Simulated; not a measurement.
# MnIn3: from a guess to a relaxed structure, part 2 of 3

Where does this trial cell of MnIn3 go when cell and atoms are let free?

DFT PBE, scalar-relativistic, plane waves, PAW. The steps go on from the part before.

## 4. Coarse relaxation, continued

The end of the coarse run is made exact in the group found at a tolerance of 0.06 Å and reduced to its primitive cell.

Input file input.yaml:

```yaml
crystal:
  lattice:
    - [4.8970160374, 0.0, 0.0]
    - [-2.4485080187, 4.2409402912, 0.0]
    - [0.0, 0.0, 5.1653100735]
  atoms:
    - { symbol: Mn, position: [0.0, 0.0, 0.5], spin: 2.72 }
    - { symbol: In, position: [0.0, 0.0, 0.0] }
    - { symbol: In, position: [0.3333333333, 0.6666666667, 0.5] }
    - { symbol: In, position: [0.6666666667, 0.3333333333, 0.5] }
basis:
  ecutwfc: 420
kpoints:
  mp_grid: { grid: [6, 6, 4] }
hamiltonian:
  xc: pbe
scf:
  occupations: { method: gaussian, width: 0.1 }
  lower_state_search: "off"
output:
  forces: true
  stress: true
  eigenvalues: true
  populations: true
magnetization:
  spin_polarized: true
relax:
  adjacent_minimum: "off"
  f_tol: 0.04
  max_steps: 70
  cell: { stress_tol: 0.4 }
```

Started as:

```console
> dft run input.yaml --threads 1 --pin off --max-ram 2560MiB --backend cpu --events-out ev --progress --plain --runs-dir out
```

The program printed:

```text
Warning: RAYON_NUM_THREADS=1 ignored (pool sized by the plan → 1); use --threads N
Engine: dft, x86_64-unknown-linux-gnu
Pseudopotentials: kind: paw
Pseudopotential: Mn, paw, valence charge 15, recommended cutoff 420 eV (normal), Mn.paw
Pseudopotential: In, paw, valence charge 13, recommended cutoff 420 eV (normal), In.paw
Functional definition: PBE
  parameter kappa = 0.804
  parameter beta = 0.06672455060314922
  exchange = pbe_x(kappa = kappa, mu = beta*pi^2/3)
  correlation = pbe_c(beta = beta)
Crystal: 4 atoms, lattice volume = 107.273 Å³
Basis set: ecut = 420 eV, 2123 PW (Γ), exchange–correlation on 72×72×72 points (8 copies of the dense FFT grid, shifted against one another)
Bands: 35, of which v1, the nominal top of the filled ones, is band 27 counted from 1 (26 counted from 0)
Symmetry: 24 space group operations
Space group: P6/mmm (ITA 191), of the structure as read, at distance tolerance 4.8e-5 Å
Magnetic group: BNS 191.233 (UNI 1463), of the structure as read, at distance tolerance 4.8e-5 Å
k-points: 21 of 144
Non-local potential: Mn, projectors of the file, l = 0: 3, l = 1: 2, l = 2: 3, l = 3: 1
Non-local potential: In, projectors of the file, l = 0: 2, l = 1: 2, l = 2: 2, l = 3: 2
PAW form: soft (Blöchl's): semilocal exchange-correlation on the pseudo side does not see the compensation charge
PAW one-centre angular grid: Mn, 590 points (default); XC on 64 Gauss nodes
PAW one-centre angular grid: In, 590 points (default); XC on 64 Gauss nodes
Initial density: superposition of atomic densities (chi_scale 0.1, normalization cell)
Starting moments: Σ|m| = 2.72 μB on 1 of 4 sites
Initial wavefunctions: pseudopotential atomic-orbital guess
Functional: x = pbe(κ = 0.804, μ = 0.2195149727645171), c = pbe(β = 0.06672455060314922)
SCF iter   1: F=—  HF=-20694.835188 eV  |F-HF|=—  |Δ(HF+E_count)|=         —  Δρ=1.34e-1 (↑4.18e-2 ↓1.34e-1)  dr2=4.95e1  dr2_m=2.29e0  M=0.868 μB ∫|m|=1.496 μB  β_m=0.30  ethr=3.10e-3  ⟨swp⟩=6.8  Hψ=5992  notcnv=0
preconditioner: auto → Kerker (q_TF=auto, 2.433 Å⁻¹)  [metal: Δε(μ)=0.065 eV  Ē_g=12.950 eV  σ=0.100 eV  W_gap=0.34  n_scr=22 (ndim 8)  ℏωp=24.3 eV  f_vac=0.021  D(μ)=3.93/eV (n_scr^D=28)]
spin=Collinear: Kerker preconditioning applied to the charge; magnetization (m = ρ↑ − ρ↓) channel mixes plain (no charge-response kernel on spin).
SCF iter   2: F=—  HF=-20693.326021 eV  |F-HF|=—  |Δ(HF+E_count)|=    1.51e0  Δρ=9.25e-2 (↑9.25e-2 ↓6.00e-2)  dr2=2.05e1  dr2_m=3.21e-1  M=1.876 μB ∫|m|=2.503 μB  β_m=0.30  ethr=3.10e-3  ⟨swp⟩=3.8  Hψ=3564  notcnv=0  defer=93
SCF iter   3: F=—  HF=-20691.480284 eV  |F-HF|=—  |Δ(HF+E_count)|=    1.85e0  Δρ=2.02e-2 (↑1.75e-2 ↓2.02e-2)  dr2=2.73e0  dr2_m=1.70e-1  M=1.438 μB ∫|m|=2.223 μB  β_m=0.30  ethr=3.10e-3  ⟨swp⟩=3.3  Hψ=3332  notcnv=0  defer=85
SCF iter   4: F=—  HF=-20691.303529 eV  |F-HF|=—  |Δ(HF+E_count)|=   1.77e-1  Δρ=2.01e-2 (↑1.28e-2 ↓2.01e-2)  dr2=1.50e0  dr2_m=1.41e-1  M=2.010 μB ∫|m|=2.732 μB  β_m=1.00  ethr=3.10e-3  ⟨swp⟩=3.0  Hψ=3329  notcnv=0  defer=79
SCF iter   5: F=—  HF=-20690.879590 eV  |F-HF|=—  |Δ(HF+E_count)|=   4.24e-1  Δρ=8.90e-3 (↑8.90e-3 ↓3.62e-3)  dr2=1.67e-1  dr2_m=1.79e-2  M=1.854 μB ∫|m|=2.751 μB  β_m=0.30  ethr=2.78e-3  ⟨swp⟩=2.5  Hψ=2922  notcnv=0  defer=73
SCF iter   6: F=—  HF=-20690.888345 eV  |F-HF|=—  |Δ(HF+E_count)|=   8.75e-3  Δρ=1.08e-2 (↑6.33e-3 ↓1.08e-2)  dr2=2.70e-1  dr2_m=7.66e-3  M=1.774 μB ∫|m|=2.715 μB  β_m=0.30  ethr=3.09e-4  ⟨swp⟩=2.2  Hψ=2459  notcnv=0  defer=74
Mixer restart at iter 6: flushing history
spin-set hold released at iteration 6 (site moments contracting): the magnetisation degrees of freedom join the quasi-Newton model from the next iteration; the mixer history was flushed
SCF iter   7: F=—  HF=-20690.908667 eV  |F-HF|=—  |Δ(HF+E_count)|=   2.03e-2  Δρ=9.79e-3 (↑5.59e-3 ↓9.79e-3)  dr2=3.35e-1  dr2_m=6.09e-3  M=1.976 μB ∫|m|=2.880 μB  β_m=0.24  ethr=3.09e-4  ⟨swp⟩=2.0  Hψ=2633  notcnv=0  defer=74
SCF iter   8: F=—  HF=-20690.890914 eV  |F-HF|=—  |Δ(HF+E_count)|=   1.78e-2  Δρ=2.47e-3 (↑2.47e-3 ↓2.28e-3)  dr2=1.37e-2  dr2_m=1.12e-3  M=1.883 μB ∫|m|=2.809 μB  β_m=0.16  ethr=3.09e-4  ⟨swp⟩=2.0  Hψ=1978  notcnv=0  defer=71
SCF iter   9: F=—  HF=-20690.898404 eV  |F-HF|=—  |Δ(HF+E_count)|=   7.49e-3  Δρ=1.89e-3 (↑1.74e-3 ↓1.89e-3)  dr2=7.72e-3  dr2_m=1.70e-3  M=1.922 μB ∫|m|=2.850 μB  β_m=0.18  ethr=2.54e-5  ⟨swp⟩=1.8  Hψ=1539  notcnv=0  defer=71
SCF iter  10: F=—  HF=-20690.905798 eV  |F-HF|=—  |Δ(HF+E_count)|=   7.39e-3  Δρ=1.67e-3 (↑1.67e-3 ↓1.49e-3)  dr2=3.17e-3  dr2_m=1.79e-3  M=1.967 μB ∫|m|=2.904 μB  β_m=0.25  ethr=1.43e-5  ⟨swp⟩=1.8  Hψ=1516  notcnv=0  defer=71
SCF iter  11: F=—  HF=-20690.911404 eV  |F-HF|=—  |Δ(HF+E_count)|=   5.61e-3  Δρ=1.31e-3 (↑5.37e-4 ↓1.31e-3)  dr2=1.70e-3  dr2_m=7.64e-4  M=2.059 μB ∫|m|=3.006 μB  β_m=0.46  ethr=5.87e-6  ⟨swp⟩=2.0  Hψ=2546  notcnv=0  defer=71
SCF iter  12: F=—  HF=-20690.911796 eV  |F-HF|=—  |Δ(HF+E_count)|=   3.92e-4  Δρ=2.64e-4 (↑2.18e-4 ↓2.64e-4)  dr2=1.61e-4  dr2_m=3.69e-5  M=2.109 μB ∫|m|=3.067 μB  β_m=0.68  ethr=3.16e-6  ⟨swp⟩=2.0  Hψ=2142  notcnv=0  defer=71
SCF iter  13: F=—  HF=-20690.911918 eV  |F-HF|=—  |Δ(HF+E_count)|=   1.22e-4  Δρ=2.09e-4 (↑2.09e-4 ↓9.87e-5)  dr2=7.02e-5  dr2_m=9.41e-6  M=2.100 μB ∫|m|=3.057 μB  β_m=0.84  ethr=2.98e-7  ⟨swp⟩=2.0  Hψ=2515  notcnv=0  defer=71
SCF iter  14: F=—  HF=-20690.911926 eV  |F-HF|=—  |Δ(HF+E_count)|=   7.16e-6  Δρ=4.57e-5 (↑3.47e-5 ↓4.57e-5)  dr2=7.73e-6  dr2_m=8.56e-7  M=2.107 μB ∫|m|=3.064 μB  β_m=0.92  ethr=1.30e-7  ⟨swp⟩=2.0  Hψ=1678  notcnv=0  defer=71
SCF iter  15: F=—  HF=-20690.911930 eV  |F-HF|=—  |Δ(HF+E_count)|=   4.72e-6  Δρ=9.14e-5 (↑4.71e-5 ↓9.14e-5)  dr2=2.66e-5  dr2_m=5.80e-7  M=2.108 μB ∫|m|=3.066 μB  β_m=0.92  ethr=1.43e-8  ⟨swp⟩=2.0  Hψ=2534  notcnv=0  defer=71
SCF iter  16: F=—  HF=-20690.911929 eV  |F-HF|=—  |Δ(HF+E_count)|=   1.49e-6  Δρ=1.54e-5 (↑1.20e-5 ↓1.54e-5)  dr2=1.78e-7  dr2_m=1.52e-7  M=2.108 μB ∫|m|=3.066 μB  β_m=0.96  ethr=1.43e-8  ⟨swp⟩=1.9  Hψ=1578  notcnv=0  defer=71
SCF iter  17: F=-20690.911929 eV  HF=-20690.911929 eV  |F-HF|=6.81e-9  |Δ(HF+E_count)|=   1.31e-7  Δρ=4.82e-6 (↑4.82e-6 ↓3.95e-6)  dr2=5.78e-8  dr2_m=1.14e-8  M=2.107 μB ∫|m|=3.065 μB  ethr=1.85e-10  ⟨swp⟩=10.6  Hψ=6491  notcnv=0
SCF 1 converged in 17 iterations: F = -20690.911929 eV  dr2 = 5.78e-8
relax step   1: F+E_penalty+E_count = -20690.91192899 eV  Δ(F+E_penalty+E_count) = +0.000e0 eV  max|allowed force component| = 1.388e-17 eV/Å  Δτ_max = 0.0000 Å  P = -0.199 GPa  Ω = 107.273 Å³  (17 SCF iters, dr2 threshold 1.00e-7 eV, accepted)
Initial density: handed on by an earlier stage of this run
Starting moments: Σ|m| = 2.72 μB on 1 of 4 sites; this step starts from the density that it was given
Initial wavefunctions: pseudopotential atomic-orbital guess (no wavefunctions were taken with the density)
iter 1 solved again at ethr=2.39e-7 eV; its pass at ethr=3.10e-3 eV (dr2=1.29e-4 eV) is discarded
SCF iter   1: F=—  HF=-20690.911925 eV  |F-HF|=—  |Δ(HF+E_count)|=         —  Δρ=4.80e-6 (↑4.80e-6 ↓3.94e-6)  dr2=5.64e-8  dr2_m=1.16e-8  M=2.107 μB ∫|m|=3.065 μB  β_m=0.30  ethr=2.39e-7  ⟨swp⟩=3.0  Hψ=9439  notcnv=0
eigensolver tolerance schedule: the retry pair's looser diagonalisation over-reported the residual by 2287.89 of it (diagonalisation noise at 0.21 of the residual, at the tolerance the schedule requests for it); recorded, not acted on — ethr = c·dr2/N_el stays at c = 1.0e-1
preconditioner: auto → Kerker (q_TF=auto, 2.433 Å⁻¹)  [metal: Δε(μ)=0.044 eV  Ē_g=13.477 eV  σ=0.100 eV  W_gap=0.24  n_scr=22 (ndim 8)  ℏωp=24.3 eV  f_vac=0.068  D(μ)=5.02/eV (n_scr^D=52)]
spin=Collinear: Kerker preconditioning applied to the charge; magnetization (m = ρ↑ − ρ↓) channel mixes plain (no charge-response kernel on spin).
SCF iter   2: F=—  HF=-20690.911929 eV  |F-HF|=—  |Δ(HF+E_count)|=   3.77e-6  Δρ=6.13e-6 (↑2.46e-6 ↓6.13e-6)  dr2=4.26e-8  dr2_m=1.42e-8  M=2.107 μB ∫|m|=3.065 μB  β_m=0.57  ethr=1.04e-10  ⟨swp⟩=2.8  Hψ=2777  notcnv=0
SCF iter   3: F=—  HF=-20690.911929 eV  |F-HF|=—  |Δ(HF+E_count)|=   1.07e-8  Δρ=5.11e-6 (↑5.11e-6 ↓2.55e-6)  dr2=6.95e-8  dr2_m=5.31e-9  M=2.107 μB ∫|m|=3.065 μB  β_m=0.70  ethr=7.89e-11  ⟨swp⟩=2.0  Hψ=1625  notcnv=0
SCF iter   4: F=-20690.911929 eV  HF=-20690.911929 eV  |F-HF|=1.10e-9  |Δ(HF+E_count)|=   1.39e-8  Δρ=1.51e-6 (↑1.08e-6 ↓1.51e-6)  dr2=2.08e-9  dr2_m=1.11e-9  M=2.107 μB ∫|m|=3.065 μB  ethr=4.74e-12  ⟨swp⟩=3.7  Hψ=6520  notcnv=0
SCF 2 converged in 4 iterations: F = -20690.911929 eV  dr2 = 2.08e-9
relax step   2: F+E_penalty+E_count = -20690.91192903 eV  Δ(F+E_penalty+E_count) = -3.567e-8 eV  max|allowed force component| = 8.095e-18 eV/Å  Δτ_max = 0.0000 Å  P = -0.200 GPa  Ω = 107.273 Å³  stress off target by 3.38e-1 GPa  SCF on the basis re-selected at this cell (its energy is not comparable with the rows above)  (4 SCF iters)
basis re-selected at this cell: Δ(F+E_penalty+E_count) = -3.567e-8 eV, ΔP = -0.000 GPa vs the last step (what re-selecting the basis moved, of the pressure what is left beyond the Pulay correction that the steps carried, after the strain that the cell walked since its last selection, with what the two solves' SCF thresholds leave and, on support functions, any second-order correction that the steps lacked; it is no measure of the basis error at this ecutwfc). This SCF's stress stands 3.38e-1 GPa from its target on what of the cell is left free (relax.cell.stress_tol is 4.00e-1 GPa) and its largest allowed force component is 8.10e-18 eV/Å (relax.f_tol is 4.00e-2 eV/Å): within both
SCF converged after 4 iterations
Magnetization: 2.1070 μB (28.0535 up, 25.9465 down)
Absolute magnetization: 3.0684 μB (∫|ρ↑−ρ↓|, with the PAW one-centre terms)
Spin contamination: 0.3142 ħ² per cell (⟨S²⟩ above its minimum at these occupations)
Per-site moments (μB) at R_I (Å): [(2.371485451868082, 1.065345202659375), (-0.05090504600824166, 1.065345202659375), (-0.05118375522444939, 1.1662585800701282), (-0.05118375522445003, 1.1662585800701282)]
Free energy (F): -20690.911929 eV
Harris-Foulkes:  -20690.911929 eV  (|F-HF|=1.10e-9)
Internal energy: -20690.886845 eV  (E = F + TS)
E sigma→0 (E₀):  -20690.899387 eV
Entropy (-TS):   -0.025084 eV (-6.271 meV/atom)
Fermi energy:    9.017987 eV
--- Per-component energies (eV) ---
  E_band       = -448.034341
  E_kinetic    = 1032.639032
  E_local      = -6787.723371  (includes V_loc(G=0)·N_el)
  E_nonlocal   = 1344.306424
  E_hartree    = 2806.940861
  E_xc         = -759.204533
  E_vxc        = -442.647876  (∫ρ·V_xc dr)
  E_paw        = -13764.115655  (= ΣΔE_a)
  E_vpaw       = -1208.491183  (= ΣTr[D̂ρ^β])
  E_aug_tail   = 0.000070  (compensation charges beyond the density's cutoff)
  E_ewald      = -4563.729672
  E_smearing   = -0.025084  (= −TS)
  E_closure    = 0.000000  (closes the sum)
  Σ components = -20690.911929   (vs F -20690.911929, Δ=0.00e0)
--- Forces (eV/Å), atoms counted from 1 ---
  atom   1  Mn    -0.00000000     0.00000000     0.00000000
  atom   2  In    -0.00000000     0.00000000     0.00000000
  atom   3  In    -0.00000000    -0.00000000     0.00000000
  atom   4  In     0.00000000     0.00000000     0.00000000
  max |Σ_I F_I| component: 4.63e-18 eV/Å
--- Stress (GPa, compression-positive) ---
       -0.337951       0.000000       0.000000
        0.000000      -0.337951       0.000000
        0.000000       0.000000       0.076625
  P = ⅓ Tr σ = -0.1998 GPa (-1.998 kbar)
--- Band table (eV; the first three rows and the last of 42) ---
  k-point 0 ↑: bands = ["-71.1578", "-40.0444", "-40.0444", "-39.7022", "-6.1239", "-5.9453", "-5.9453", "-5.9164", "-5.9164", "-5.7248", "-5.7248", "-5.6504", "-5.6504", "-5.6070", "-5.3934", "-5.3627", "-5.3627", "-5.2755", "-5.2755", "0.0358", "4.7019", "6.1465", "6.1465", "6.9265", "7.3017", "7.3017", "9.0978", "9.3042", "9.5841", "9.5841", "10.8132", "10.8132", "12.0268", "13.7021", "14.6133"]
  k-point 1 ↑: bands = ["-71.1578", "-40.0445", "-40.0445", "-39.7028", "-6.1210", "-5.9452", "-5.9452", "-5.9203", "-5.9203", "-5.7310", "-5.7310", "-5.6434", "-5.6434", "-5.6051", "-5.3639", "-5.3588", "-5.3588", "-5.2732", "-5.2732", "0.2507", "3.9325", "6.1566", "6.1566", "6.8703", "7.1549", "7.1549", "9.2276", "10.0619", "10.0754", "10.0754", "10.9026", "10.9026", "12.4673", "13.1062", "13.4439"]
  k-point 2 ↑: bands = ["-71.1577", "-40.0445", "-40.0445", "-39.7035", "-6.1181", "-5.9451", "-5.9451", "-5.9241", "-5.9241", "-5.7362", "-5.7362", "-5.6374", "-5.6374", "-5.6031", "-5.3550", "-5.3550", "-5.3341", "-5.2709", "-5.2709", "0.5364", "3.2125", "6.1668", "6.1668", "6.8675", "7.0327", "7.0327", "9.3796", "10.6920", "10.8248", "10.8248", "11.0046", "11.0046", "11.5536", "12.2882", "12.2882"]
  k-point 20 ↓: bands = ["-68.6106", "-37.4826", "-37.4072", "-37.4072", "-6.2999", "-6.0945", "-6.0945", "-6.0006", "-5.8108", "-5.8108", "-5.6217", "-5.6217", "-5.6103", "-5.3893", "-5.3893", "-5.3500", "-5.3430", "-5.3143", "-5.3143", "3.1482", "3.1482", "4.4038", "4.8236", "7.0774", "7.0774", "8.1331", "9.1803", "9.1803", "10.4062", "10.4062", "13.8149", "14.2571", "14.2571", "14.3704", "14.3704"]
--- Relaxed structure (1 steps of the walk, 1 accepted, 1 SCFs on fresh bases) ---
  F+E_penalty+E_count = -20690.91192903 eV   max|allowed force component| = 8.095e-18 eV/Å   (the final SCF, on the basis selected at the relaxed cell)
  cell:  # Å, volume = 107.2729 Å³
    - [4.89701603744145, 0.0, 0.0]
    - [-2.448508018720725, 4.240940291164104, 0.0]
    - [0.0, 0.0, 5.1653100735]
  atoms:
    - { symbol: Mn, position: [0.0, 0.0, 0.5] }
    - { symbol: In, position: [0.0, 0.0, 0.0] }
    - { symbol: In, position: [0.33333333333333337, 0.6666666666666669, 0.5] }
    - { symbol: In, position: [0.6666666666666667, 0.33333333333333337, 0.5] }
--- Löwdin populations: 4 sites ---
  site symbol       q [e]    m [muB]
     0     Mn     14.4566     2.5708
     1     In     13.1294    -0.2318
     2     In     13.1294    -0.1178
     3     In     13.1294    -0.1178
  spilling = 0.002873 (of n_electrons = 54.000000)
```

It took 51 s on 1 thread of Intel Xeon at 2.50GHz (Skylake/Cascade Lake), shared host; peak memory 0.49 GiB.

The steps of the relaxation:

```
step  energy from step 1 (eV/cell)  largest force component (eV/Å)  pressure (GPa)  volume (Å³)
   1                        0.0000                          0.0000           -0.20       107.27
   2                        0.0000                          0.0000           -0.20       107.27
```

Step 1 is the start. Step 2 repeats the geometry before it on a plane-wave basis chosen anew for that cell, so its energy need not be comparable with the rows above.

|  | before | after | change |
| --- | --- | --- | --- |
| a (Å) | 4.897 | 4.897 | 0.0 % |
| b (Å) | 4.897 | 4.897 | 0.0 % |
| c (Å) | 5.165 | 5.165 | 0.0 % |
| volume (Å³/atom) | 26.82 | 26.82 | 0.0 % |
| shortest distance (Å) | 2.583 | 2.583 | 0.0 % |
| space group (0.01 Å) | P6/mmm | P6/mmm | same |

The run keeps the 24 symmetry operations of the start, so it could not have lowered the symmetry.

By site:

```
atom  moment in the atom's sphere (μB)  Löwdin electrons
 Mn1                              2.37             14.46
 In2                             -0.05             13.13
 In3                             -0.05             13.13
 In4                             -0.05             13.13
```

The Löwdin counts miss 0.16 of the 54 electrons, which the atomic orbitals do not span, so they are no charges.

[end of part 2 of 3]
